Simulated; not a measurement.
# Sc3B2N: one candidate of a structure search, part 3 of 3

The task: take a trial cell of Sc3B2N to zero force and stress.

DFT PBE, scalar-relativistic, plane waves, PAW.

### 6 Final relaxation

The end of the coarse run is made exact in the group found at a tolerance of 0.06 Å and reduced to its primitive cell.

Input file input.yaml:

```yaml
crystal:
  lattice:
    - [6.5186514769, 0.0, 0.0]
    - [-3.2593257385, 5.6453177774, 0.0]
    - [0.0, 0.0, 2.8096912018]
  atoms:
    - { symbol: Sc, position: [0.162978778, 0.837021222, 0.0] }
    - { symbol: Sc, position: [0.162978778, 0.325957556, 0.0] }
    - { symbol: Sc, position: [0.674042444, 0.837021222, 0.0] }
    - { symbol: B, position: [0.6666666667, 0.3333333333, 0.0] }
    - { symbol: B, position: [0.0, 0.0, 0.5] }
    - { symbol: "N", position: [0.6666666667, 0.3333333333, 0.5] }
basis:
  ecutwfc: 420
kpoints:
  mp_grid: { grid: [6, 6, 14] }
hamiltonian:
  xc: pbe
scf:
  occupations: { method: gaussian, width: 0.1 }
output:
  forces: true
  stress: true
  eigenvalues: true
relax:
  adjacent_minimum: "off"
  f_tol: 0.01
  max_steps: 80
  cell: { stress_tol: 0.05 }
```

The run is started by

```bash
$ dft run input.yaml --threads 1 --pin off --max-ram 2560MiB --backend cpu --events-out ev --progress --plain --runs-dir out
```

Log:

```text
Warning: RAYON_NUM_THREADS=1 ignored (pool sized by the plan → 1); use --threads N
[... 10 set-up lines as earlier in the session ...]
Crystal: 6 atoms, lattice volume = 103.396 Å³
Basis set: ecut = 420 eV, 2013 PW (Γ), exchange–correlation on 90×90×40 points (8 copies of the dense FFT grid, shifted against one another)
Bands: 28, of which v1, the nominal top of the filled ones, is band 22 counted from 1 (21 counted from 0)
[... 1 set-up line as earlier in the session ...]
Space group: P-6m2 (ITA 187), of the structure as read, at distance tolerance 4.7e-5 Å
k-points: 56 of 504 (time reversal used)
[... 10 set-up lines as earlier in the session ...]
SCF iter   1: F=—  HF=-7101.610404 eV  |F-HF|=—  |Δ(HF+E_count)|=         —  Δρ=1.03e-2  dr2=1.80e-1  ethr=1.77e-3  ⟨swp⟩=5.6  Hψ=6959  notcnv=0
preconditioner: auto → Kerker (q_TF=auto, 2.366 Å⁻¹)  [metal: Δε(μ)=0.006 eV  Ē_g=4.688 eV  σ=0.100 eV  W_gap=0.03  n_scr=20 (ndim 8)  ℏωp=15.5 eV  f_vac=0.000  D(μ)=5.38/eV (n_scr^D=56)]
SCF iter   2: F=—  HF=-7101.585058 eV  |F-HF|=—  |Δ(HF+E_count)|=   2.53e-2  Δρ=4.83e-3  dr2=5.06e-2  ethr=4.09e-4  ⟨swp⟩=2.0  Hψ=2283  notcnv=0  defer=1
SCF iter   3: F=—  HF=-7101.578747 eV  |F-HF|=—  |Δ(HF+E_count)|=   6.31e-3  Δρ=1.30e-3  dr2=4.17e-3  ethr=1.15e-4  ⟨swp⟩=2.0  Hψ=1739  notcnv=0  defer=1
SCF iter   4: F=—  HF=-7101.578449 eV  |F-HF|=—  |Δ(HF+E_count)|=   2.98e-4  Δρ=3.87e-4  dr2=2.47e-4  ethr=9.47e-6  ⟨swp⟩=2.1  Hψ=1884  notcnv=0  defer=1
SCF iter   5: F=—  HF=-7101.578460 eV  |F-HF|=—  |Δ(HF+E_count)|=   1.12e-5  Δρ=1.41e-4  dr2=2.46e-5  ethr=5.62e-7  ⟨swp⟩=2.0  Hψ=2010  notcnv=0  defer=1
SCF iter   6: F=—  HF=-7101.578397 eV  |F-HF|=—  |Δ(HF+E_count)|=   6.26e-5  Δρ=3.56e-5  dr2=2.37e-6  ethr=5.60e-8  ⟨swp⟩=2.0  Hψ=2138  notcnv=0  defer=6
SCF iter   7: F=—  HF=-7101.578397 eV  |F-HF|=—  |Δ(HF+E_count)|=   1.92e-7  Δρ=1.15e-5  dr2=1.72e-7  ethr=5.38e-9  ⟨swp⟩=2.1  Hψ=1891  notcnv=0  defer=6
SCF iter   8: F=-7101.578397 eV  HF=-7101.578397 eV  |F-HF|=3.42e-10  |Δ(HF+E_count)|=   1.06e-9  Δρ=2.76e-6  dr2=9.21e-9  ethr=2.27e-10  ⟨swp⟩=7.6  Hψ=6106  notcnv=0
SCF 1 converged in 8 iterations: F = -7101.578397 eV  dr2 = 9.21e-9
relax step   1: F+E_penalty+E_count = -7101.57839709 eV  Δ(F+E_penalty+E_count) = +0.000e0 eV  max|allowed force component| = 5.151e-2 eV/Å  Δτ_max = 0.0000 Å  P = +0.200 GPa  Ω = 103.396 Å³  (8 SCF iters, dr2 threshold 1.00e-7 eV, accepted)
Crystal: 6 atoms, lattice volume = 100.839 Å³
Basis set: ecut = 420 eV, 1965 PW (Γ), exchange–correlation on 90×90×40 points (8 copies of the dense FFT grid, shifted against one another)
[... 2 set-up lines as earlier in the session ...]
iter 1 solved again at ethr=9.52e-5 eV; its pass at ethr=3.10e-3 eV (dr2=4.19e-2 eV) is discarded
SCF iter   1: F=—  HF=-7101.579550 eV  |F-HF|=—  |Δ(HF+E_count)|=         —  Δρ=3.77e-3  dr2=4.29e-2  ethr=9.52e-5  ⟨swp⟩=1.1  Hψ=8434  notcnv=0
preconditioner: auto → Kerker (q_TF=auto, 2.376 Å⁻¹)  [metal: Δε(μ)=0.022 eV  Ē_g=4.664 eV  σ=0.100 eV  W_gap=0.12  n_scr=20 (ndim 8)  ℏωp=15.7 eV  f_vac=0.000  D(μ)=5.85/eV (n_scr^D=68)]
SCF iter   2: F=—  HF=-7101.574570 eV  |F-HF|=—  |Δ(HF+E_count)|=   4.98e-3  Δρ=1.84e-3  dr2=1.54e-2  ethr=9.52e-5  ⟨swp⟩=1.0  Hψ=1568  notcnv=0
SCF iter   3: F=—  HF=-7101.571639 eV  |F-HF|=—  |Δ(HF+E_count)|=   2.93e-3  Δρ=5.97e-4  dr2=1.17e-3  ethr=3.50e-5  ⟨swp⟩=2.0  Hψ=1725  notcnv=0
SCF iter   4: F=—  HF=-7101.571404 eV  |F-HF|=—  |Δ(HF+E_count)|=   2.35e-4  Δρ=2.21e-4  dr2=5.71e-5  ethr=2.65e-6  ⟨swp⟩=2.0  Hψ=2061  notcnv=0
SCF iter   5: F=—  HF=-7101.571343 eV  |F-HF|=—  |Δ(HF+E_count)|=   6.13e-5  Δρ=4.57e-5  dr2=2.64e-6  ethr=1.30e-7  ⟨swp⟩=2.0  Hψ=2093  notcnv=0
SCF iter   6: F=-7101.571343 eV  HF=-7101.571343 eV  |F-HF|=2.97e-8  |Δ(HF+E_count)|=   3.85e-7  Δρ=1.08e-5  dr2=1.40e-7  ethr=1.36e-9  ⟨swp⟩=7.0  Hψ=6736  notcnv=0
SCF 2 converged in 6 iterations: F = -7101.571343 eV  dr2 = 1.40e-7
relax step   2: F+E_penalty+E_count = -7101.57134303 eV  Δ(F+E_penalty+E_count) = +7.054e-3 eV  max|allowed force component| = 2.451e-1 eV/Å  Δτ_max = 0.0291 Å  P = +0.802 GPa  Ω = 100.839 Å³  energy of the carried Pulay correction = +2.273e-3 eV  (6 SCF iters, dr2 threshold 6.00e-7 eV, rejected (line search))
Crystal: 6 atoms, lattice volume = 102.964 Å³
iter 1 solved again at ethr=7.51e-5 eV; its pass at ethr=3.10e-3 eV (dr2=3.31e-2 eV) is discarded
SCF iter   1: F=—  HF=-7101.588506 eV  |F-HF|=—  |Δ(HF+E_count)|=         —  Δρ=2.91e-3  dr2=3.28e-2  ethr=7.51e-5  ⟨swp⟩=1.1  Hψ=8342  notcnv=0
preconditioner: auto → Kerker (q_TF=auto, 2.368 Å⁻¹)  [metal: Δε(μ)=0.018 eV  Ē_g=4.706 eV  σ=0.100 eV  W_gap=0.10  n_scr=20 (ndim 8)  ℏωp=15.5 eV  f_vac=0.000  D(μ)=5.39/eV (n_scr^D=56)]
SCF iter   2: F=—  HF=-7101.584897 eV  |F-HF|=—  |Δ(HF+E_count)|=   3.61e-3  Δρ=1.60e-3  dr2=1.32e-2  ethr=7.47e-5  ⟨swp⟩=1.0  Hψ=1568  notcnv=0
SCF iter   3: F=—  HF=-7101.582278 eV  |F-HF|=—  |Δ(HF+E_count)|=   2.62e-3  Δρ=4.46e-4  dr2=5.61e-4  ethr=3.00e-5  ⟨swp⟩=2.0  Hψ=1776  notcnv=0
SCF iter   4: F=—  HF=-7101.582177 eV  |F-HF|=—  |Δ(HF+E_count)|=   1.01e-4  Δρ=1.99e-4  dr2=4.47e-5  ethr=1.28e-6  ⟨swp⟩=2.0  Hψ=1965  notcnv=0
SCF iter   5: F=—  HF=-7101.582114 eV  |F-HF|=—  |Δ(HF+E_count)|=   6.25e-5  Δρ=4.50e-5  dr2=2.31e-6  ethr=1.02e-7  ⟨swp⟩=2.0  Hψ=2094  notcnv=0
SCF iter   6: F=—  HF=-7101.582108 eV  |F-HF|=—  |Δ(HF+E_count)|=   6.57e-6  Δρ=1.25e-5  dr2=1.74e-7  ethr=5.25e-9  ⟨swp⟩=2.0  Hψ=2134  notcnv=0
SCF iter   7: F=—  HF=-7101.582108 eV  |F-HF|=—  |Δ(HF+E_count)|=   3.46e-8  Δρ=2.85e-6  dr2=9.38e-9  ethr=3.96e-10  ⟨swp⟩=2.0  Hψ=2150  notcnv=0
SCF iter   8: F=—  HF=-7101.582108 eV  |F-HF|=—  |Δ(HF+E_count)|=   4.41e-9  Δρ=7.73e-7  dr2=6.90e-10  ethr=2.13e-11  ⟨swp⟩=2.0  Hψ=1968  notcnv=0
SCF iter   9: F=—  HF=-7101.582108 eV  |F-HF|=—  |Δ(HF+E_count)|=  2.99e-10  Δρ=2.00e-7  dr2=6.10e-11  ethr=1.00e-12  ⟨swp⟩=5.4  Hψ=5671  notcnv=0
SCF iter  10: F=-7101.582108 eV  HF=-7101.582108 eV  |F-HF|=0.00e0  |Δ(HF+E_count)|=  1.00e-11  Δρ=4.87e-8  dr2=2.67e-12  ethr=1.00e-12  ⟨swp⟩=4.0  Hψ=4742  notcnv=0
SCF 3 converged in 10 iterations: F = -7101.582108 eV  dr2 = 2.67e-12
relax step   3: F+E_penalty+E_count = -7101.58210787 eV  Δ(F+E_penalty+E_count) = -3.711e-3 eV  max|allowed force component| = 6.800e-3 eV/Å  Δτ_max = 0.0055 Å  P = -0.140 GPa  Ω = 102.964 Å³  energy of the carried Pulay correction = +3.801e-4 eV  (10 SCF iters, accepted)
Crystal: 6 atoms, lattice volume = 102.877 Å³
iter 1 solved again at ethr=1.28e-7 eV; its pass at ethr=3.10e-3 eV (dr2=5.63e-5 eV) is discarded
SCF iter   1: F=—  HF=-7101.582306 eV  |F-HF|=—  |Δ(HF+E_count)|=         —  Δρ=1.29e-4  dr2=5.63e-5  ethr=1.28e-7  ⟨swp⟩=1.0  Hψ=6955  notcnv=0
preconditioner: auto → Kerker (q_TF=auto, 2.368 Å⁻¹)  [metal: Δε(μ)=0.022 eV  Ē_g=4.674 eV  σ=0.100 eV  W_gap=0.12  n_scr=20 (ndim 8)  ℏωp=15.5 eV  f_vac=0.000  D(μ)=5.62/eV (n_scr^D=56)]
SCF iter   2: F=—  HF=-7101.582239 eV  |F-HF|=—  |Δ(HF+E_count)|=   6.70e-5  Δρ=7.49e-5  dr2=2.39e-5  ethr=1.28e-7  ⟨swp⟩=1.0  Hψ=1569  notcnv=0
SCF iter   3: F=—  HF=-7101.582234 eV  |F-HF|=—  |Δ(HF+E_count)|=   4.76e-6  Δρ=2.33e-5  dr2=7.40e-7  ethr=5.44e-8  ⟨swp⟩=1.8  Hψ=1672  notcnv=0
SCF iter   4: F=—  HF=-7101.582234 eV  |F-HF|=—  |Δ(HF+E_count)|=   7.58e-8  Δρ=9.70e-6  dr2=1.21e-7  ethr=1.68e-9  ⟨swp⟩=2.0  Hψ=2032  notcnv=0
iter 5 did not close the SCF: its close was put off for the readings that it lacked (scf_convergence_deferred on its scf_iter line)
SCF iter   5: F=-7101.582234 eV  HF=-7101.582234 eV  |F-HF|=1.39e-9  |Δ(HF+E_count)|=   1.82e-9  Δρ=2.16e-6  dr2=6.58e-9  ethr=2.76e-10  ⟨swp⟩=2.0  Hψ=2050  notcnv=0
SCF iter   6: F=-7101.582234 eV  HF=-7101.582234 eV  |F-HF|=6.00e-11  |Δ(HF+E_count)|=  4.04e-10  Δρ=5.36e-7  dr2=3.64e-10  ethr=1.49e-11  ⟨swp⟩=1.4  Hψ=3996  notcnv=0
SCF 4 converged in 6 iterations: F = -7101.582234 eV  dr2 = 3.64e-10
relax step   4: F+E_penalty+E_count = -7101.58223422 eV  Δ(F+E_penalty+E_count) = -1.263e-4 eV  max|allowed force component| = 9.563e-3 eV/Å  Δτ_max = 0.0005 Å  P = -0.068 GPa  Ω = 102.877 Å³  energy of the carried Pulay correction = +4.568e-4 eV  (6 SCF iters, dr2 threshold 1.21e-7 eV, accepted)
Crystal: 6 atoms, lattice volume = 102.767 Å³
iter 1 solved again at ethr=5.55e-7 eV; its pass at ethr=3.10e-3 eV (dr2=2.44e-4 eV) is discarded
SCF iter   1: F=—  HF=-7101.582458 eV  |F-HF|=—  |Δ(HF+E_count)|=         —  Δρ=2.30e-4  dr2=2.21e-4  ethr=5.55e-7  ⟨swp⟩=1.1  Hψ=6958  notcnv=0
preconditioner: auto → Kerker (q_TF=auto, 2.369 Å⁻¹)  [metal: Δε(μ)=0.022 eV  Ē_g=4.678 eV  σ=0.100 eV  W_gap=0.12  n_scr=20 (ndim 8)  ℏωp=15.5 eV  f_vac=0.000  D(μ)=5.60/eV (n_scr^D=56)]
SCF iter   2: F=—  HF=-7101.582433 eV  |F-HF|=—  |Δ(HF+E_count)|=   2.45e-5  Δρ=1.15e-4  dr2=6.95e-5  ethr=5.03e-7  ⟨swp⟩=1.7  Hψ=1622  notcnv=0
SCF iter   3: F=—  HF=-7101.582361 eV  |F-HF|=—  |Δ(HF+E_count)|=   7.25e-5  Δρ=2.50e-5  dr2=2.14e-6  ethr=1.58e-7  ⟨swp⟩=2.0  Hψ=1938  notcnv=0
SCF iter   4: F=—  HF=-7101.582352 eV  |F-HF|=—  |Δ(HF+E_count)|=   9.20e-6  Δρ=1.01e-5  dr2=1.02e-7  ethr=4.86e-9  ⟨swp⟩=2.0  Hψ=1999  notcnv=0
iter 5 did not close the SCF: its close was put off for the readings that it lacked (scf_convergence_deferred on its scf_iter line)
SCF iter   5: F=-7101.582352 eV  HF=-7101.582352 eV  |F-HF|=2.73e-11  |Δ(HF+E_count)|=   5.19e-9  Δρ=2.57e-6  dr2=7.82e-9  ethr=2.31e-10  ⟨swp⟩=2.0  Hψ=2021  notcnv=0
SCF iter   6: F=-7101.582352 eV  HF=-7101.582352 eV  |F-HF|=8.55e-11  |Δ(HF+E_count)|=   1.61e-9  Δρ=5.36e-7  dr2=3.67e-10  ethr=1.78e-11  ⟨swp⟩=2.4  Hψ=4922  notcnv=0
SCF 5 converged in 6 iterations: F = -7101.582352 eV  dr2 = 3.67e-10
relax step   5: F+E_penalty+E_count = -7101.58235176 eV  Δ(F+E_penalty+E_count) = -1.175e-4 eV  max|allowed force component| = 3.933e-3 eV/Å  Δτ_max = 0.0005 Å  P = +0.018 GPa  Ω = 102.767 Å³  energy of the carried Pulay correction = +5.542e-4 eV  (6 SCF iters, dr2 threshold 1.39e-8 eV, accepted)
Initial wavefunctions: pseudopotential atomic-orbital guess (no wavefunctions were taken with the density)
iter 1 solved again at ethr=9.98e-8 eV; its pass at ethr=3.10e-3 eV (dr2=4.39e-5 eV) is discarded
SCF iter   1: F=—  HF=-7101.581695 eV  |F-HF|=—  |Δ(HF+E_count)|=         —  Δρ=2.94e-5  dr2=1.33e-7  ethr=9.98e-8  ⟨swp⟩=3.8  Hψ=11138  notcnv=0
preconditioner: auto → Kerker (q_TF=auto, 2.369 Å⁻¹)  [metal: Δε(μ)=0.022 eV  Ē_g=4.678 eV  σ=0.100 eV  W_gap=0.13  n_scr=20 (ndim 8)  ℏωp=15.5 eV  f_vac=0.000  D(μ)=5.59/eV (n_scr^D=56)]
SCF iter   2: F=—  HF=-7101.581634 eV  |F-HF|=—  |Δ(HF+E_count)|=   6.13e-5  Δρ=1.52e-5  dr2=2.72e-8  ethr=3.03e-10  ⟨swp⟩=2.1  Hψ=2175  notcnv=0
SCF iter   3: F=—  HF=-7101.581634 eV  |F-HF|=—  |Δ(HF+E_count)|=   2.01e-7  Δρ=2.10e-6  dr2=7.99e-10  ethr=6.19e-11  ⟨swp⟩=2.0  Hψ=2127  notcnv=0
SCF iter   4: F=—  HF=-7101.581634 eV  |F-HF|=—  |Δ(HF+E_count)|=   3.62e-9  Δρ=2.47e-7  dr2=6.01e-11  ethr=1.82e-12  ⟨swp⟩=2.0  Hψ=2143  notcnv=0
iter 5 did not close the SCF: its close was put off for the readings that it lacked (scf_convergence_deferred on its scf_iter line)
SCF iter   5: F=-7101.581634 eV  HF=-7101.581634 eV  |F-HF|=9.09e-13  |Δ(HF+E_count)|=  1.73e-11  Δρ=5.64e-8  dr2=5.02e-12  ethr=1.00e-12  ⟨swp⟩=1.0  Hψ=1568  notcnv=0
iter 6 did not close the SCF: its close was put off for the readings that it lacked (scf_convergence_deferred on its scf_iter line)
SCF iter   6: F=-7101.581634 eV  HF=-7101.581634 eV  |F-HF|=3.64e-12  |Δ(HF+E_count)|=    0.00e0  Δρ=2.24e-8  dr2=1.06e-12  ethr=1.00e-12  ⟨swp⟩=1.0  Hψ=1568  notcnv=0
iter 7 did not close the SCF: its close was put off for the readings that it lacked (scf_convergence_deferred on its scf_iter line)
SCF iter   7: F=-7101.581634 eV  HF=-7101.581634 eV  |F-HF|=9.09e-13  |Δ(HF+E_count)|=  9.09e-13  Δρ=7.22e-9  dr2=1.38e-13  ethr=1.00e-12  ⟨swp⟩=1.0  Hψ=1568  notcnv=0
iter 8 did not close the SCF: its close was put off for the readings that it lacked (scf_convergence_deferred on its scf_iter line)
SCF iter   8: F=-7101.581634 eV  HF=-7101.581634 eV  |F-HF|=9.09e-13  |Δ(HF+E_count)|=  1.82e-12  Δρ=3.49e-9  dr2=2.12e-14  ethr=1.00e-12  ⟨swp⟩=1.0  Hψ=1568  notcnv=0
SCF iter   9: F=-7101.581634 eV  HF=-7101.581634 eV  |F-HF|=9.09e-13  |Δ(HF+E_count)|=  9.09e-13  Δρ=7.11e-10  dr2=1.61e-15  ethr=1.00e-12  ⟨swp⟩=2.4  Hψ=3891  notcnv=0
SCF 6 converged in 9 iterations: F = -7101.581634 eV  dr2 = 1.61e-15
relax step   6: F+E_penalty+E_count = -7101.58163422 eV  Δ(F+E_penalty+E_count) = +7.175e-4 eV  max|allowed force component| = 3.954e-3 eV/Å  Δτ_max = 0.0000 Å  P = +0.010 GPa  Ω = 102.767 Å³  stress off target by 1.91e-2 GPa  SCF on the basis re-selected at this cell (its energy is not comparable with the rows above)  (9 SCF iters)
basis re-selected at this cell: Δ(F+E_penalty+E_count) = +7.175e-4 eV, ΔP = -0.008 GPa vs the last step (what re-selecting the basis moved, of the pressure what is left beyond the Pulay correction that the steps carried, after the strain that the cell walked since its last selection, with what the two solves' SCF thresholds leave and, on support functions, any second-order correction that the steps lacked; it is no measure of the basis error at this ecutwfc). This SCF's stress stands 1.91e-2 GPa from its target on what of the cell is left free (relax.cell.stress_tol is 5.00e-2 GPa) and its largest allowed force component is 3.95e-3 eV/Å (relax.f_tol is 1.00e-2 eV/Å): within both
SCF converged after 9 iterations
Free energy (F): -7101.581634 eV
Harris-Foulkes:  -7101.581634 eV  (|F-HF|=9.09e-13)
Internal energy: -7101.553702 eV  (E = F + TS)
E sigma→0 (E₀):  -7101.567668 eV
Entropy (-TS):   -0.027932 eV (-4.655 meV/atom)
Fermi energy:    8.614572 eV
--- Per-component energies (eV) ---
  E_band       = -523.431211
  E_kinetic    = 1007.931897
  E_local      = -3065.952532  (includes V_loc(G=0)·N_el)
  E_nonlocal   = 322.030423
  E_hartree    = 1061.907369
  E_xc         = -434.751115
  E_vxc        = -536.656956  (∫ρ·V_xc dr)
  E_paw        = -3152.171094  (= ΣΔE_a)
  E_vpaw       = -374.598901  (= ΣTr[D̂ρ^β])
  E_aug_tail   = 0.000120  (compensation charges beyond the density's cutoff)
  E_ewald      = -2840.548772
  E_smearing   = -0.027932  (= −TS)
  E_closure    = -0.000000  (closes the sum)
  Σ components = -7101.581634   (vs F -7101.581634, Δ=0.00e0)
--- Forces (eV/Å), atoms counted from 1 ---
  atom   1  Sc     0.00342401    -0.00197686     0.00000000
  atom   2  Sc    -0.00000000     0.00395371     0.00000000
  atom   3  Sc    -0.00342401    -0.00197686     0.00000000
  atom   4  B     -0.00000000     0.00000000     0.00000000
  atom   5  B     -0.00000000    -0.00000000     0.00000000
  atom   6  N      0.00000000     0.00000000    -0.00000000
  max |Σ_I F_I| component: 5.32e-17 eV/Å
--- Stress (GPa, compression-positive) ---
        0.019109      -0.000000       0.000000
       -0.000000       0.019109       0.000000
        0.000000       0.000000      -0.009595
  P = ⅓ Tr σ = 0.0095 GPa (0.095 kbar)
--- Band table (eV; the first three rows and the last of 56) ---
  k-point 0: bands = ["-40.8842", "-40.8480", "-40.8480", "-19.7298", "-19.7298", "-19.6327", "-19.5944", "-19.3010", "-19.3010", "-19.1005", "-19.0702", "-19.0702", "-8.7955", "-0.1257", "1.3038", "2.5620", "2.5620", "5.9110", "5.9110", "6.3600", "8.0241", "8.2371", "8.5729", "8.5729", "9.8534", "10.0181", "10.0181", "10.8893"]
  k-point 1: bands = ["-40.8789", "-40.8428", "-40.8428", "-19.7249", "-19.7249", "-19.6265", "-19.5904", "-19.2965", "-19.2965", "-19.1418", "-19.1098", "-19.1098", "-8.7697", "-0.2316", "1.3840", "2.6394", "2.6394", "6.0191", "6.0191", "6.3935", "7.9812", "8.3333", "8.6659", "8.6659", "9.8832", "9.9025", "9.9025", "10.8245"]
  k-point 2: bands = ["-40.8641", "-40.8283", "-40.8283", "-19.7112", "-19.7112", "-19.6090", "-19.5791", "-19.2842", "-19.2842", "-19.2562", "-19.2193", "-19.2193", "-8.6956", "-0.5164", "1.6097", "2.8696", "2.8696", "6.3129", "6.3129", "6.4472", "7.8787", "8.5906", "8.9124", "8.9124", "9.6284", "9.6284", "10.0043", "10.8118"]
  k-point 55: bands = ["-40.7636", "-40.7548", "-40.7423", "-19.8760", "-19.8564", "-19.8363", "-19.6185", "-19.5817", "-19.5613", "-19.3956", "-19.3185", "-19.2204", "-8.1963", "-1.9788", "3.2642", "5.2612", "5.4176", "5.6267", "6.7722", "6.9858", "7.6555", "7.8540", "8.7456", "8.7870", "9.2158", "9.5875", "9.8648", "10.4957"]
--- Relaxed structure (5 steps of the walk, 4 accepted, 1 SCFs on fresh bases) ---
  F+E_penalty+E_count = -7101.58163422 eV   max|allowed force component| = 3.954e-3 eV/Å   (the final SCF, on the basis selected at the relaxed cell)
  cell:  # Å, volume = 102.7666 Å³
    - [6.482975351341116, 2.8709568371701773e-11, -2.2290274622168056e-34]
    - [-3.241487675695421, 5.614421346355399, -2.3676235448789816e-35]
    - [-9.607629540162105e-35, -6.725340678113475e-35, 2.8234021265393827]
  atoms:
    - { symbol: Sc, position: [0.16346735297184434, 0.8365326470281556, 0.0] }
    - { symbol: Sc, position: [0.1634673529718444, 0.32693470594368884, 0.0] }
    - { symbol: Sc, position: [0.6730652940563111, 0.8365326470281554, 1.0691058840368783e-50] }
    - { symbol: B, position: [0.6666666666666666, 0.3333333333333333, 1.0691058840368783e-50] }
    - { symbol: B, position: [-2.1557904732723168e-17, -1.2284597157135151e-17, 0.5] }
    - { symbol: N, position: [0.6666666666666666, 0.3333333333333333, 0.5] }
```

Wall time 49 s (1 thread of Intel Xeon 6975P-C (Granite Rapids), shared host); peak memory 0.46 GiB.

Step by step:

| step | E - E(step 1) (eV/cell) | largest force component (eV/Å) | pressure (GPa) | volume (Å³) |
| --- | --- | --- | --- | --- |
| 1 | 0.0000 | 0.0515 | 0.20 | 103.40 |
| 2 | 0.0071 | 0.2451 | 0.80 | 100.84 |
| 3 | -0.0037 | 0.0068 | -0.14 | 102.96 |
| 4 | -0.0038 | 0.0096 | -0.07 | 102.88 |
| 5 | -0.0040 | 0.0039 | 0.02 | 102.77 |
| 6 | -0.0032 | 0.0040 | 0.01 | 102.77 |

Step 1 is the start. Step 6 repeats the geometry before it on a plane-wave basis chosen anew for that cell, so its energy need not be comparable with the rows above. Step 2 was tried and not accepted.

|  | before | after | change |
| --- | --- | --- | --- |
| a (Å) | 6.519 | 6.483 | -0.5 % |
| b (Å) | 6.519 | 6.483 | -0.5 % |
| c (Å) | 2.810 | 2.823 | +0.5 % |
| volume (Å³/atom) | 17.23 | 17.13 | -0.6 % |
| shortest distance (Å) | 1.405 | 1.412 | +0.5 % |
| space group (0.01 Å) | P-6m2 | P-6m2 | same |

The run keeps the 12 symmetry operations of the start, so it could not have lowered the symmetry.

### 7 Changing settings: xc_grid 1, eigensolver.kind davidson

Input file input.yaml:

```yaml
crystal:
  lattice:
    - [6.4829753513, 0.0, 0.0]
    - [-3.2414876757, 5.6144213464, 0.0]
    - [0.0, 0.0, 2.8234021265]
  atoms:
    - { symbol: Sc, position: [0.163467353, 0.836532647, 0.0] }
    - { symbol: Sc, position: [0.163467353, 0.3269347059, 0.0] }
    - { symbol: Sc, position: [0.6730652941, 0.836532647, 0.0] }
    - { symbol: B, position: [0.6666666667, 0.3333333333, 0.0] }
    - { symbol: B, position: [0.0, 0.0, 0.5] }
    - { symbol: "N", position: [0.6666666667, 0.3333333333, 0.5] }
basis:
  ecutwfc: 420
  xc_grid: 1
kpoints:
  mp_grid: { grid: [6, 6, 14] }
hamiltonian:
  xc: pbe
scf:
  occupations: { method: gaussian, width: 0.1 }
  eigensolver: { kind: davidson }
output:
  forces: true
  eigenvalues: true
  stress: true
```

The run is started by

```bash
$ dft run input.yaml --threads 1 --pin off --max-ram 2560MiB --backend cpu --events-out ev --progress --plain --runs-dir out
```

Log, shortened:

```text
Warning: RAYON_NUM_THREADS=1 ignored (pool sized by the plan → 1); use --threads N
[...]
[... 5 set-up lines as earlier in the session ...]
[...]
Crystal: 6 atoms, lattice volume = 102.767 Å³
[...]
  atom   3  Sc    -0.00348770    -0.00201362     0.00000000
  atom   4  B     -0.00000000     0.00000000     0.00000000
  atom   5  B     -0.00000000     0.00000000     0.00000000
  atom   6  N      0.00000000    -0.00000000     0.00000000
[...]
--- Stress (GPa, compression-positive) ---
        0.019379      -0.000000       0.000000
       -0.000000       0.019379       0.000000
        0.000000       0.000000      -0.009575
  P = ⅓ Tr σ = 0.0097 GPa (0.097 kbar)
--- Band table (eV; the first three rows and the last of 56) ---
[...]
```

Run time: 11 s. Hardware: 1 thread of Intel Xeon 6975P-C (Granite Rapids), shared host; peak memory 0.38 GiB.

```tsv
run	ending	energy change	pressure (GPa)	gap (eV)	force (eV/Å)	cycles	time
step 6	converged	0	0.0	0.00	0.00	-	49 s
variant	converged	0.0 meV/atom	0.0	0.00	0.00	8	11 s
```

Changing the numerical grids and solver hardly moves the energy: 0.0 meV/atom.

### 8 Results

What follows sums up all 3 parts. Changes of volume or cell count from the first structure of part 1.

| quantity | value |
| --- | --- |
| symmetry at the end (tolerance 0.05 Å) | space group P-6m2 (No. 187) |
| conventional cell | a = 6.483 Å, b = 6.483 Å, c = 2.823 Å, α = 90.00°, β = 90.00°, γ = 120.00° |
| volume | 17.13 Å³/atom |
| energy over the elements (uncorrected; H, N, O, F and Cl as molecules) | +0.28 eV/atom |
| gap on the mesh | none (metal) |

**Reading.** The space group P-6m2 (No. 187) is kept, and the volume per atom grows by 17.7 % from the first guess. The formation energy is positive, so the separate elements lie lower. No finished test with a distortion of lower symmetry is shown, so the end may be a saddle point. Other magnetic orders were not searched.
